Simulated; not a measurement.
# Ba2SeS: the cost of one run

Computed with an electronic-structure code (plane waves, PAW, unless a step's input says otherwise).

1 further run of the same task is left out (it didn't finish).

### Step 1. The structure to begin with

Symmetry: R-3m, No. 166, trigonal system. The conventional cell has a = 4.620 Å, b = 4.620 Å, c = 22.648 Å, α = 90.00°, β = 90.00°, γ = 120.00°. S (site symmetry -3m) has 6 Ba at 3.23 Å as nearest neighbours. Around Se (site symmetry -3m) lie 6 Ba at 3.30 Å. Around Ba (site symmetry 3m) lie 3 S at 3.23 Å and 3 Se at 3.30 Å.

As a file:

```
CELL_PARAMETERS angstrom
2.30987 1.33360 7.54945
-2.30987 1.33360 7.54945
0.00000 -2.66721 7.54945
ATOMIC_POSITIONS crystal
S 0.00000 0.00000 0.00000
Se 0.50000 0.50000 0.50000
Ba 0.25267 0.25267 0.25267
Ba 0.74733 0.74733 0.74733
```

Cell and atoms come from an earlier r2SCAN relaxation. No run includes spin-orbit coupling, which matters for Ba.

### Step 2. PBE, anion s p, 4×4×4

input.yaml

```yaml
crystal:
  lattice:
    - [2.3098706311, 1.3336044307, 7.5494506713]
    - [-2.3098706311, 1.3336044307, 7.5494506713]
    - [0.0, -2.6672088613, 7.5494506713]
  atoms:
    - { symbol: S, position: [1.0, 0.0, 0.0] }
    - { symbol: Se, position: [0.5, 0.5, 0.5] }
    - { symbol: Ba, position: [0.2526674854, 0.2526674854, 0.2526674854] }
    - { symbol: Ba, position: [0.7473325146, 0.7473325146, 0.7473325146] }
kpoints:
  mp_grid: { grid: [6, 6, 6] }
  band_path:
    path:
      - [[0.0, 0.0, 0.0], [0.5, 0.5, 0.5], [0.8125300398077, 0.1874699601923, 0.5]]
      - [[0.5, -0.1874699601923, 0.1874699601923], [0.5, -1.227854546425e-16, -5.210646172109e-17], [0.0, 0.0, 0.0], [0.3437349800961, -0.3437349800961, -1.593824476776e-17]]
      - [[0.6562650199039, -1.748919163636e-16, 0.3437349800961], [0.5, -1.042129234422e-16, 0.5], [0.0, 0.0, 0.0]]
    npoints: 10
hamiltonian:
  xc: pbe
scf:
  occupations: { method: fixed }
  n_extra_bands: 6
output:
  forces: false
  stress: false
  eigenvalues: true
  wannier:
    kmesh: [4, 4, 4]
    projections:
      - { species: S, l: s, shell: 3 }
      - { species: S, l: p, shell: 3 }
      - { species: Se, l: s, shell: 4 }
      - { species: Se, l: p, shell: 4 }
    minimise: true
    write_hr: true
    conv_tol: 1.0e-08
    max_iter: 3000
```

Launch:

```bash
$ dft run input.yaml --threads 4 --pin off --max-ram 3686MiB --backend cpu --events-out ev --progress --plain --runs-dir out
```

What time and memory should one allow on 4 threads of Arm Neoverse V1, shared host?

About 5.3 s, with a peak of 0.48 GiB.
